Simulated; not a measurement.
# ZrBrCl3: from a guess to a relaxed structure

Where does this trial cell of ZrBrCl3 go when cell and atoms are let free?

Method: DFT PBE, scalar-relativistic, plane waves, PAW.

## (1) The starting structure

Symmetry: Pm-3m, No. 221, cubic system. The conventional cell has a = 5.023 Å, b = 5.023 Å, c = 5.023 Å, α = 90.00°, β = 90.00°, γ = 90.00°. Zr (site symmetry m-3m) has 12 Cl at 3.55 Å as nearest neighbours. Around Br (site symmetry m-3m) lie 6 Cl at 2.51 Å. Cl (site symmetry 4/mmm) is surrounded by 2 Br at 2.51 Å and 4 Zr at 3.55 Å and 8 Cl at 3.55 Å.

As a file:

```cif
data_structure
_symmetry_space_group_name_H-M 'Pm-3m'
_symmetry_Int_Tables_number 221
_cell_length_a 5.0233
_cell_length_b 5.0233
_cell_length_c 5.0233
_cell_angle_alpha 90.000
_cell_angle_beta 90.000
_cell_angle_gamma 90.000
_cell_volume 126.76
loop_
_atom_site_label
_atom_site_type_symbol
_atom_site_symmetry_multiplicity
_atom_site_Wyckoff_symbol
_atom_site_fract_x
_atom_site_fract_y
_atom_site_fract_z
_atom_site_occupancy
Zr1 Zr 1 b 0.50000 0.50000 0.50000 1
Br1 Br 1 a 0.00000 0.00000 0.00000 1
Cl1 Cl 3 d 0.50000 0.00000 0.00000 1
```

A structure generator made this guess: species swapped into a database cell of CsPbF3 (Pm-3m, No. 221), with Zr on the Cs sites, Br on the Pb sites and Cl on the F sites. Lengths come from tabulated atomic sizes and are only a guess.

## (2) A first look at the guess

input.yaml

```yaml
crystal:
  lattice:
    - [5.02329322, 0.0, 0.0]
    - [0.0, 5.02329322, 0.0]
    - [0.0, 0.0, 5.02329322]
  atoms:
    - { symbol: Zr, position: [0.5, 0.5, 0.5] }
    - { symbol: Br, position: [0.0, 0.0, 0.0] }
    - { symbol: Cl, position: [0.5, 0.0, 0.0] }
    - { symbol: Cl, position: [0.0, 0.5, 0.0] }
    - { symbol: Cl, position: [0.0, 0.0, 0.5] }
basis:
  ecutwfc: 420
kpoints:
  mp_grid: { grid: [4, 4, 4] }
hamiltonian:
  xc: pbe
scf:
  occupations: { method: gaussian, width: 0.1 }
  lower_state_search: "off"
output:
  forces: true
  stress: true
  eigenvalues: true
```

The run is started by

```
$ dft run input.yaml --threads 1 --pin off --max-ram 2560MiB --backend cpu --events-out ev --progress --plain --runs-dir out
```

Output, shortened:

```text
Warning: RAYON_NUM_THREADS=1 ignored (pool sized by the plan → 1); use --threads N
[...]
Pseudopotentials: kind: paw
Pseudopotential: Zr, paw, valence charge 12, recommended cutoff 420 eV (normal), Zr.paw
Pseudopotential: Br, paw, valence charge 7, recommended cutoff 420 eV (normal), Br.paw
Pseudopotential: Cl, paw, valence charge 7, recommended cutoff 420 eV (normal), Cl.paw
Functional definition: PBE
[...]
Crystal: 5 atoms, lattice volume = 126.755 Å³
Basis set: ecut = 420 eV, 2517 PW (Γ), exchange–correlation on 72×72×72 points (8 copies of the dense FFT grid, shifted against one another)
Bands: 25, of which v1, the nominal top of the filled ones, is band 20 counted from 1 (19 counted from 0)
Symmetry: 48 space group operations
Space group: Pm-3m (ITA 221), of the structure as read, at distance tolerance 5.0e-5 Å
k-points: 10 of 64
[...]
SCF iter   1: F=—  HF=-10201.564439 eV  |F-HF|=—  |Δ(HF+E_count)|=         —  Δρ=2.08e-2  dr2=2.22e0  ethr=1.77e-3  ⟨swp⟩=6.0  Hψ=1112  notcnv=0
[...]
SCF iter  11: F=-10201.368843 eV  HF=-10201.368843 eV  |F-HF|=7.35e-9  |Δ(HF+E_count)|=   6.29e-9  Δρ=1.67e-6  dr2=9.85e-9  ethr=2.50e-10  ⟨swp⟩=4.0  Hψ=839  notcnv=0
[...]
SCF converged after 11 iterations
Free energy (F): -10201.368843 eV
[...]
E sigma→0 (E₀):  -10201.335738 eV
Entropy (-TS):   -0.066209 eV (-13.242 meV/atom)
Fermi energy:    7.071509 eV
[...]
--- Forces (eV/Å), atoms counted from 1 ---
  atom   1  Zr     0.00000000    -0.00000000     0.00000000
  atom   2  Br    -0.00000000     0.00000000    -0.00000000
  atom   3  Cl    -0.00000000    -0.00000000     0.00000000
  atom   4  Cl     0.00000000     0.00000000    -0.00000000
  atom   5  Cl     0.00000000     0.00000000     0.00000000
[...]
--- Stress (GPa, compression-positive) ---
        6.269301      -0.000000       0.000000
        0.000000       6.269301       0.000000
        0.000000       0.000000       6.269301
  P = ⅓ Tr σ = 6.2693 GPa (62.693 kbar)
--- Band table (eV; the first three rows and the last of 10) ---
  k-point 0: bands = ["-43.9409", "-21.9133", "-21.9133", "-21.9133", "-11.3679", "-8.9116", "-8.9116", "-6.6726", "-0.8373", "-0.8373", "-0.8373", "3.0733", "3.0733", "3.0733", "3.0854", "3.0854", "3.0854", "6.3387", "6.5535", "6.5535", "6.9758", "6.9758", "6.9758", "8.9712", "8.9712"]
[...]
```

Run time: 6.9 s. Hardware: 1 thread of AMD EPYC, shared host; peak memory 0.42 GiB.

The probe gives pressure 6.3 GPa, largest force 0.00 eV/Å, gap on this mesh none (metal). A guess like this is first relaxed loosely on the coarse mesh.

## (3) Rough relaxation on the coarse mesh

Edit input.yaml of step 2 so:

```diff
@@ -24 +24,6 @@
   eigenvalues: true
+relax:
+  adjacent_minimum: "off"
+  f_tol: 0.04
+  max_steps: 70
+  cell: { stress_tol: 0.4 }
```

The run is started by

```
$ dft run input.yaml --threads 1 --pin off --max-ram 2560MiB --backend cpu --events-out ev --progress --plain --runs-dir out
```

Output:

```text
Warning: RAYON_NUM_THREADS=1 ignored (pool sized by the plan → 1); use --threads N
Engine: dft, x86_64-unknown-linux-gnu
Pseudopotentials: kind: paw
Pseudopotential: Zr, paw, valence charge 12, recommended cutoff 420 eV (normal), Zr.paw
Pseudopotential: Br, paw, valence charge 7, recommended cutoff 420 eV (normal), Br.paw
Pseudopotential: Cl, paw, valence charge 7, recommended cutoff 420 eV (normal), Cl.paw
Functional definition: PBE
  parameter kappa = 0.804
  parameter beta = 0.06672455060314922
  exchange = pbe_x(kappa = kappa, mu = beta*pi^2/3)
  correlation = pbe_c(beta = beta)
Crystal: 5 atoms, lattice volume = 126.755 Å³
Basis set: ecut = 420 eV, 2517 PW (Γ), exchange–correlation on 72×72×72 points (8 copies of the dense FFT grid, shifted against one another)
Bands: 25, of which v1, the nominal top of the filled ones, is band 20 counted from 1 (19 counted from 0)
Symmetry: 48 space group operations
Space group: Pm-3m (ITA 221), of the structure as read, at distance tolerance 5.0e-5 Å
k-points: 10 of 64
Non-local potential: Zr, projectors of the file, l = 0: 3, l = 1: 2, l = 2: 2, l = 3: 2
Non-local potential: Br, projectors of the file, l = 0: 2, l = 1: 2, l = 2: 2
Non-local potential: Cl, projectors of the file, l = 0: 2, l = 1: 2, l = 2: 2
PAW form: soft (Blöchl's): semilocal exchange-correlation on the pseudo side does not see the compensation charge
PAW one-centre angular grid: Zr, 590 points (default); XC on 64 Gauss nodes
PAW one-centre angular grid: Br, 110 points (default); XC on 64 Gauss nodes
PAW one-centre angular grid: Cl, 110 points (default); XC on 64 Gauss nodes
Initial density: superposition of atomic densities (neutral atoms: chi_scale 0, normalization atom), corrected by the library's trained network
Initial wavefunctions: pseudopotential atomic-orbital guess
Functional: x = pbe(κ = 0.804, μ = 0.2195149727645171), c = pbe(β = 0.06672455060314922)
SCF iter   1: F=—  HF=-10201.564439 eV  |F-HF|=—  |Δ(HF+E_count)|=         —  Δρ=2.08e-2  dr2=2.22e0  ethr=1.77e-3  ⟨swp⟩=6.0  Hψ=1112  notcnv=0
preconditioner: auto → Kerker (q_TF=auto, 2.251 Å⁻¹)  [metal: Δε(μ)=0.022 eV  Ē_g=7.663 eV  σ=0.100 eV  W_gap=0.12  n_scr=26 (ndim 8)  ℏωp=18.6 eV  f_vac=0.000  D(μ)=11.38/eV (n_scr^D=146)]
SCF iter   2: F=—  HF=-10201.379934 eV  |F-HF|=—  |Δ(HF+E_count)|=   1.85e-1  Δρ=5.98e-3  dr2=2.27e-1  ethr=1.77e-3  ⟨swp⟩=1.0  Hψ=330  notcnv=0
SCF iter   3: F=—  HF=-10201.376499 eV  |F-HF|=—  |Δ(HF+E_count)|=   3.43e-3  Δρ=7.78e-3  dr2=2.30e-1  ethr=5.67e-4  ⟨swp⟩=1.0  Hψ=250  notcnv=0
SCF iter   4: F=—  HF=-10201.372426 eV  |F-HF|=—  |Δ(HF+E_count)|=   4.07e-3  Δρ=3.70e-3  dr2=8.76e-2  ethr=5.67e-4  ⟨swp⟩=1.0  Hψ=250  notcnv=0
SCF iter   5: F=—  HF=-10201.372019 eV  |F-HF|=—  |Δ(HF+E_count)|=   4.08e-4  Δρ=3.50e-3  dr2=7.49e-2  ethr=2.19e-4  ⟨swp⟩=1.1  Hψ=275  notcnv=0
SCF iter   6: F=—  HF=-10201.370164 eV  |F-HF|=—  |Δ(HF+E_count)|=   1.86e-3  Δρ=2.36e-3  dr2=3.17e-2  ethr=1.87e-4  ⟨swp⟩=1.2  Hψ=252  notcnv=0
SCF iter   7: F=—  HF=-10201.369003 eV  |F-HF|=—  |Δ(HF+E_count)|=   1.16e-3  Δρ=7.98e-4  dr2=3.47e-3  ethr=7.92e-5  ⟨swp⟩=1.3  Hψ=253  notcnv=0
SCF iter   8: F=—  HF=-10201.368876 eV  |F-HF|=—  |Δ(HF+E_count)|=   1.27e-4  Δρ=1.20e-4  dr2=7.43e-5  ethr=8.68e-6  ⟨swp⟩=1.0  Hψ=266  notcnv=0
SCF iter   9: F=—  HF=-10201.368843 eV  |F-HF|=—  |Δ(HF+E_count)|=   3.35e-5  Δρ=1.70e-5  dr2=8.22e-7  ethr=1.86e-7  ⟨swp⟩=1.8  Hψ=258  notcnv=0
SCF iter  10: F=—  HF=-10201.368843 eV  |F-HF|=—  |Δ(HF+E_count)|=   7.51e-8  Δρ=5.83e-6  dr2=1.08e-7  ethr=2.06e-9  ⟨swp⟩=2.1  Hψ=375  notcnv=0
SCF iter  11: F=-10201.368843 eV  HF=-10201.368843 eV  |F-HF|=7.35e-9  |Δ(HF+E_count)|=   6.29e-9  Δρ=1.67e-6  dr2=9.85e-9  ethr=2.50e-10  ⟨swp⟩=4.0  Hψ=839  notcnv=0
SCF 1 converged in 11 iterations: F = -10201.368843 eV  dr2 = 9.85e-9
relax step   1: F+E_penalty+E_count = -10201.36884286 eV  Δ(F+E_penalty+E_count) = +0.000e0 eV  max|allowed force component| = 4.663e-29 eV/Å  Δτ_max = 0.0000 Å  P = +6.269 GPa  Ω = 126.755 Å³  (11 SCF iters, dr2 threshold 1.00e-7 eV, accepted)
Crystal: 5 atoms, lattice volume = 141.898 Å³
Basis set: ecut = 420 eV, 2777 PW (Γ), exchange–correlation on 72×72×72 points (8 copies of the dense FFT grid, shifted against one another)
Initial density: handed on by an earlier stage of this run
Initial wavefunctions: those handed on with the density
SCF iter   1: F=—  HF=-10202.203761 eV  |F-HF|=—  |Δ(HF+E_count)|=         —  Δρ=2.53e-2  dr2=3.91e0  ethr=3.10e-3  ⟨swp⟩=6.6  Hψ=962  notcnv=0
preconditioner: auto → Kerker (q_TF=auto, 2.209 Å⁻¹)  [metal: Δε(μ)=0.071 eV  Ē_g=6.855 eV  σ=0.100 eV  W_gap=0.37  n_scr=26 (ndim 8)  ℏωp=17.1 eV  f_vac=0.000  D(μ)=13.23/eV (n_scr^D=170)]
SCF iter   2: F=—  HF=-10201.782477 eV  |F-HF|=—  |Δ(HF+E_count)|=   4.21e-1  Δρ=1.25e-2  dr2=1.10e0  ethr=3.10e-3  ⟨swp⟩=1.8  Hψ=347  notcnv=0
SCF iter   3: F=—  HF=-10202.140175 eV  |F-HF|=—  |Δ(HF+E_count)|=   3.58e-1  Δρ=5.73e-2  dr2=1.86e1  ethr=2.76e-3  ⟨swp⟩=1.9  Hψ=281  notcnv=0  recentre
SCF iter   4: F=—  HF=-10201.914947 eV  |F-HF|=—  |Δ(HF+E_count)|=   2.25e-1  Δρ=1.91e-2  dr2=2.26e0  ethr=2.76e-3  ⟨swp⟩=1.8  Hψ=343  notcnv=0  defer=1
SCF iter   5: F=—  HF=-10201.768966 eV  |F-HF|=—  |Δ(HF+E_count)|=   1.46e-1  Δρ=1.28e-2  dr2=9.87e-1  ethr=2.76e-3  ⟨swp⟩=1.0  Hψ=298  notcnv=0
SCF iter   6: F=—  HF=-10201.741077 eV  |F-HF|=—  |Δ(HF+E_count)|=   2.79e-2  Δρ=9.38e-3  dr2=5.26e-1  ethr=2.47e-3  ⟨swp⟩=1.0  Hψ=282  notcnv=0
SCF iter   7: F=—  HF=-10201.724201 eV  |F-HF|=—  |Δ(HF+E_count)|=   1.69e-2  Δρ=4.14e-3  dr2=1.02e-1  ethr=1.32e-3  ⟨swp⟩=1.0  Hψ=250  notcnv=0
SCF iter   8: F=—  HF=-10201.722555 eV  |F-HF|=—  |Δ(HF+E_count)|=   1.65e-3  Δρ=2.81e-3  dr2=4.70e-2  ethr=2.55e-4  ⟨swp⟩=1.0  Hψ=250  notcnv=0
SCF iter   9: F=—  HF=-10201.721344 eV  |F-HF|=—  |Δ(HF+E_count)|=   1.21e-3  Δρ=8.70e-4  dr2=4.50e-3  ethr=1.17e-4  ⟨swp⟩=1.0  Hψ=250  notcnv=0
SCF iter  10: F=—  HF=-10201.721237 eV  |F-HF|=—  |Δ(HF+E_count)|=   1.07e-4  Δρ=1.46e-4  dr2=1.28e-4  ethr=1.12e-5  ⟨swp⟩=1.1  Hψ=251  notcnv=0
SCF iter  11: F=—  HF=-10201.721255 eV  |F-HF|=—  |Δ(HF+E_count)|=   1.72e-5  Δρ=1.79e-4  dr2=1.90e-4  ethr=3.21e-7  ⟨swp⟩=1.3  Hψ=256  notcnv=0
SCF iter  12: F=—  HF=-10201.721250 eV  |F-HF|=—  |Δ(HF+E_count)|=   4.77e-6  Δρ=4.11e-5  dr2=9.86e-6  ethr=3.21e-7  ⟨swp⟩=1.0  Hψ=250  notcnv=0
SCF iter  13: F=—  HF=-10201.721250 eV  |F-HF|=—  |Δ(HF+E_count)|=   2.32e-7  Δρ=1.35e-5  dr2=1.07e-6  ethr=2.47e-8  ⟨swp⟩=1.2  Hψ=252  notcnv=0
SCF iter  14: F=-10201.721249 eV  HF=-10201.721249 eV  |F-HF|=1.13e-8  |Δ(HF+E_count)|=   2.56e-8  Δρ=1.49e-6  dr2=1.27e-8  ethr=1.25e-9  ⟨swp⟩=3.4  Hψ=682  notcnv=0
the search or the solves at the SCF's close seem to have found levels that the self-consistency loop had missed (the run counts 1). By its estimate they hold under 1e-12 electrons; where the run keeps them, the occupations were computed again with them
SCF 2 converged in 14 iterations: F = -10201.721249 eV  dr2 = 1.27e-8
relax step   2: F+E_penalty+E_count = -10201.72124948 eV  Δ(F+E_penalty+E_count) = -3.524e-1 eV  max|allowed force component| = 1.007e-29 eV/Å  Δτ_max = 0.0000 Å  P = +1.615 GPa  Ω = 141.898 Å³  energy of the carried Pulay correction = -6.187e-4 eV  (14 SCF iters, dr2 threshold 5.00e-7 eV, accepted)
Crystal: 5 atoms, lattice volume = 148.026 Å³
Basis set: ecut = 420 eV, 2945 PW (Γ), exchange–correlation on 72×72×72 points (8 copies of the dense FFT grid, shifted against one another)
SCF iter   1: F=—  HF=-10201.849566 eV  |F-HF|=—  |Δ(HF+E_count)|=         —  Δρ=1.53e-2  dr2=1.51e0  ethr=3.10e-3  ⟨swp⟩=7.2  Hψ=936  notcnv=0
preconditioner: auto → Kerker (q_TF=auto, 2.194 Å⁻¹)  [metal: Δε(μ)=0.021 eV  Ē_g=6.807 eV  σ=0.100 eV  W_gap=0.12  n_scr=26 (ndim 8)  ℏωp=17.3 eV  f_vac=0.000  D(μ)=13.79/eV (n_scr^D=170)]
SCF iter   2: F=—  HF=-10201.758906 eV  |F-HF|=—  |Δ(HF+E_count)|=   9.07e-2  Δρ=2.28e-3  dr2=9.50e-3  ethr=3.10e-3  ⟨swp⟩=1.0  Hψ=330  notcnv=0
SCF iter   3: F=—  HF=-10201.757895 eV  |F-HF|=—  |Δ(HF+E_count)|=   1.01e-3  Δρ=1.41e-3  dr2=3.52e-3  ethr=2.38e-5  ⟨swp⟩=1.1  Hψ=251  notcnv=0
SCF iter   4: F=—  HF=-10201.757295 eV  |F-HF|=—  |Δ(HF+E_count)|=   6.00e-4  Δρ=3.61e-4  dr2=4.69e-4  ethr=8.80e-6  ⟨swp⟩=2.1  Hψ=414  notcnv=0
SCF iter   5: F=—  HF=-10201.757469 eV  |F-HF|=—  |Δ(HF+E_count)|=   1.74e-4  Δρ=6.31e-4  dr2=2.18e-3  ethr=1.17e-6  ⟨swp⟩=1.4  Hψ=272  notcnv=0
SCF iter   6: F=—  HF=-10201.757522 eV  |F-HF|=—  |Δ(HF+E_count)|=   5.33e-5  Δρ=7.83e-4  dr2=3.82e-3  ethr=1.17e-6  ⟨swp⟩=1.6  Hψ=256  notcnv=0
SCF iter   7: F=—  HF=-10201.757431 eV  |F-HF|=—  |Δ(HF+E_count)|=   9.16e-5  Δρ=5.53e-5  dr2=4.75e-6  ethr=1.17e-6  ⟨swp⟩=1.0  Hψ=250  notcnv=0
SCF iter   8: F=—  HF=-10201.757432 eV  |F-HF|=—  |Δ(HF+E_count)|=   1.75e-6  Δρ=3.65e-5  dr2=6.42e-6  ethr=1.19e-8  ⟨swp⟩=1.8  Hψ=304  notcnv=0
SCF iter   9: F=—  HF=-10201.757433 eV  |F-HF|=—  |Δ(HF+E_count)|=   2.53e-7  Δρ=1.70e-5  dr2=1.59e-6  ethr=1.19e-8  ⟨swp⟩=1.1  Hψ=251  notcnv=0
SCF iter  10: F=-10201.757433 eV  HF=-10201.757433 eV  |F-HF|=4.68e-9  |Δ(HF+E_count)|=   2.40e-8  Δρ=1.62e-6  dr2=1.06e-8  ethr=1.25e-9  ⟨swp⟩=4.0  Hψ=752  notcnv=0
SCF 3 converged in 10 iterations: F = -10201.757433 eV  dr2 = 1.06e-8
relax step   3: F+E_penalty+E_count = -10201.75743267 eV  Δ(F+E_penalty+E_count) = -3.618e-2 eV  max|allowed force component| = 2.829e-29 eV/Å  Δτ_max = 0.0000 Å  P = +0.336 GPa  Ω = 148.026 Å³  energy of the carried Pulay correction = -8.498e-4 eV  (10 SCF iters, dr2 threshold 5.00e-7 eV, accepted)
Initial wavefunctions: pseudopotential atomic-orbital guess (no wavefunctions were taken with the density)
iter 1 solved again at ethr=4.15e-6 eV; its pass at ethr=3.10e-3 eV (dr2=1.66e-3 eV) is discarded
SCF iter   1: F=—  HF=-10201.758590 eV  |F-HF|=—  |Δ(HF+E_count)|=         —  Δρ=1.23e-4  dr2=2.79e-6  ethr=4.15e-6  ⟨swp⟩=2.5  Hψ=1681  notcnv=0
eigensolver tolerance schedule: the retry pair's looser diagonalisation over-reported the residual by 592.82 of it (diagonalisation noise at 3.86 of the residual, at the tolerance the schedule requests for it); recorded, not acted on — ethr = c·dr2/N_el stays at c = 1.0e-1
preconditioner: auto → Kerker (q_TF=auto, 2.194 Å⁻¹)  [metal: Δε(μ)=0.022 eV  Ē_g=6.646 eV  σ=0.100 eV  W_gap=0.12  n_scr=26 (ndim 8)  ℏωp=17.3 eV  f_vac=0.000  D(μ)=18.36/eV (n_scr^D=250)]
SCF iter   2: F=—  HF=-10201.758716 eV  |F-HF|=—  |Δ(HF+E_count)|=   1.26e-4  Δρ=6.53e-5  dr2=1.03e-6  ethr=6.99e-9  ⟨swp⟩=3.3  Hψ=564  notcnv=0
SCF iter   3: F=—  HF=-10201.758737 eV  |F-HF|=—  |Δ(HF+E_count)|=   2.09e-5  Δρ=1.77e-5  dr2=1.91e-7  ethr=2.58e-9  ⟨swp⟩=2.8  Hψ=458  notcnv=0
SCF iter   4: F=—  HF=-10201.758738 eV  |F-HF|=—  |Δ(HF+E_count)|=   9.54e-7  Δρ=8.35e-6  dr2=1.30e-7  ethr=4.77e-10  ⟨swp⟩=1.0  Hψ=250  notcnv=0
SCF iter   5: F=—  HF=-10201.758739 eV  |F-HF|=—  |Δ(HF+E_count)|=   2.17e-7  Δρ=2.74e-6  dr2=2.04e-8  ethr=3.25e-10  ⟨swp⟩=1.0  Hψ=250  notcnv=0
SCF iter   6: F=-10201.758739 eV  HF=-10201.758739 eV  |F-HF|=2.47e-10  |Δ(HF+E_count)|=   1.04e-8  Δρ=4.82e-7  dr2=2.22e-10  ethr=8.00e-12  ⟨swp⟩=3.0  Hψ=977  notcnv=0
SCF 4 converged in 6 iterations: F = -10201.758739 eV  dr2 = 2.22e-10
relax step   4: F+E_penalty+E_count = -10201.75873852 eV  Δ(F+E_penalty+E_count) = -1.306e-3 eV  max|allowed force component| = 1.972e-29 eV/Å  Δτ_max = 0.0000 Å  P = +0.347 GPa  Ω = 148.026 Å³  stress off target by 3.47e-1 GPa  SCF on the basis re-selected at this cell (its energy is not comparable with the rows above)  (6 SCF iters)
basis re-selected at this cell: Δ(F+E_penalty+E_count) = -1.306e-3 eV, ΔP = +0.011 GPa vs the last step (what re-selecting the basis moved, of the pressure what is left beyond the Pulay correction that the steps carried, after the strain that the cell walked since its last selection, with what the two solves' SCF thresholds leave and, on support functions, any second-order correction that the steps lacked; it is no measure of the basis error at this ecutwfc). This SCF's stress stands 3.47e-1 GPa from its target on what of the cell is left free (relax.cell.stress_tol is 4.00e-1 GPa) and its largest allowed force component is 1.97e-29 eV/Å (relax.f_tol is 4.00e-2 eV/Å): within both
SCF converged after 6 iterations
Free energy (F): -10201.758739 eV
Harris-Foulkes:  -10201.758739 eV  (|F-HF|=2.47e-10)
Internal energy: -10201.666972 eV  (E = F + TS)
E sigma→0 (E₀):  -10201.712855 eV
Entropy (-TS):   -0.091767 eV (-18.353 meV/atom)
Fermi energy:    5.040299 eV
--- Per-component energies (eV) ---
  E_band       = -275.651639
  E_kinetic    = 940.560340
  E_local      = -1870.097593  (includes V_loc(G=0)·N_el)
  E_nonlocal   = 240.885484
  E_hartree    = 572.915844
  E_xc         = -739.580900
  E_vxc        = -650.074296  (∫ρ·V_xc dr)
  E_paw        = -7178.919384  (= ΣΔE_a)
  E_vpaw       = -82.757538  (= ΣTr[D̂ρ^β])
  E_aug_tail   = 0.000304  (compensation charges beyond the density's cutoff)
  E_ewald      = -2167.431067
  E_smearing   = -0.091767  (= −TS)
  E_closure    = 0.000000  (closes the sum)
  Σ components = -10201.758739   (vs F -10201.758739, Δ=0.00e0)
--- Forces (eV/Å), atoms counted from 1 ---
  atom   1  Zr     0.00000000     0.00000000     0.00000000
  atom   2  Br    -0.00000000     0.00000000    -0.00000000
  atom   3  Cl     0.00000000     0.00000000    -0.00000000
  atom   4  Cl    -0.00000000     0.00000000     0.00000000
  atom   5  Cl     0.00000000     0.00000000     0.00000000
  max |Σ_I F_I| component: 2.81e-29 eV/Å
--- Stress (GPa, compression-positive) ---
        0.346701       0.000000       0.000000
        0.000000       0.346701       0.000000
        0.000000       0.000000       0.346701
  P = ⅓ Tr σ = 0.3467 GPa (3.467 kbar)
--- Band table (eV; the first three rows and the last of 10) ---
  k-point 0: bands = ["-46.1060", "-24.0687", "-24.0687", "-24.0687", "-11.9754", "-10.1336", "-10.1336", "-8.4684", "-1.4003", "-1.4003", "-1.4003", "1.7972", "1.7972", "1.7972", "1.8002", "1.8002", "1.8002", "4.4906", "4.6791", "4.6791", "5.0530", "5.0530", "5.0530", "6.5417", "6.5417"]
  k-point 1: bands = ["-46.1060", "-24.0692", "-24.0686", "-24.0686", "-11.8513", "-10.2403", "-10.1307", "-8.6692", "-1.3419", "-1.3419", "-0.5688", "1.5609", "1.6318", "1.6318", "1.6360", "1.7531", "1.7531", "4.8147", "4.9297", "5.0581", "5.0727", "5.2347", "5.2642", "5.2642", "6.5072"]
  k-point 2: bands = ["-46.1060", "-24.0697", "-24.0686", "-24.0686", "-11.6956", "-10.3930", "-10.1278", "-8.8364", "-1.2788", "-1.2788", "0.4974", "1.4682", "1.4682", "1.4927", "1.7097", "1.7097", "1.8497", "2.9983", "5.0075", "5.0928", "5.1594", "5.4772", "5.4772", "6.3773", "6.4895"]
  k-point 9: bands = ["-46.1060", "-24.0695", "-24.0695", "-24.0695", "-10.5979", "-10.3777", "-10.3777", "-10.3777", "0.5515", "0.5515", "0.5515", "1.6950", "1.6950", "2.2508", "2.3208", "2.3208", "2.3208", "2.3526", "2.3526", "2.3526", "5.0531", "5.0531", "5.0531", "5.1882", "5.1882"]
--- Relaxed structure (3 steps of the walk, 3 accepted, 1 SCFs on fresh bases) ---
  F+E_penalty+E_count = -10201.75873852 eV   max|allowed force component| = 1.972e-29 eV/Å   (the final SCF, on the basis selected at the relaxed cell)
  cell:  # Å, volume = 148.0258 Å³
    - [5.289879381476422, -2.5679065925163148e-34, 1.0271626370065259e-33]
    - [-3.851859888774472e-33, 5.289879381476422, 0.0]
    - [5.1358131850326295e-34, 0.0, 5.289879381476422]
  atoms:
    - { symbol: Zr, position: [0.49999999999999994, 0.49999999999999994, 0.49999999999999994] }
    - { symbol: Br, position: [-3.4825487773228155e-35, -1.134224601793724e-35, -9.584996634976263e-37] }
    - { symbol: Cl, position: [0.49999999999999994, 2.6358740745664234e-36, 3.0352489343835934e-36] }
    - { symbol: Cl, position: [6.709497644425959e-36, 0.49999999999999994, -1.5974994390815894e-37] }
    - { symbol: Cl, position: [6.709497644417267e-36, -5.5912480370572536e-37, 0.49999999999999994] }
```

Run time: 31 s. Hardware: 1 thread of AMD EPYC, shared host; peak memory 0.44 GiB.

The steps of the relaxation:

| step | energy from step 1 (eV/cell) | largest force component (eV/Å) | pressure (GPa) | volume (Å³) |
| --- | --- | --- | --- | --- |
| 1 | 0.0000 | 0.0000 | 6.27 | 126.76 |
| 2 | -0.3524 | 0.0000 | 1.61 | 141.90 |
| 3 | -0.3886 | 0.0000 | 0.34 | 148.03 |
| 4 | -0.3899 | 0.0000 | 0.35 | 148.03 |

Step 1 is the start. Step 4 repeats the geometry before it on a plane-wave basis chosen anew for that cell, so its energy need not be comparable with the rows above.

|  | before | after | change |
| --- | --- | --- | --- |
| a (Å) | 5.023 | 5.290 | +5.3 % |
| b (Å) | 5.023 | 5.290 | +5.3 % |
| c (Å) | 5.023 | 5.290 | +5.3 % |
| volume (Å³/atom) | 25.35 | 29.61 | +16.8 % |
| shortest distance (Å) | 2.512 | 2.645 | +5.3 % |
| space group (0.01 Å) | Pm-3m | Pm-3m | same |

The run keeps the 48 symmetry operations of the start, so it could not have lowered the symmetry.

(Continued in part 2 of 2.)
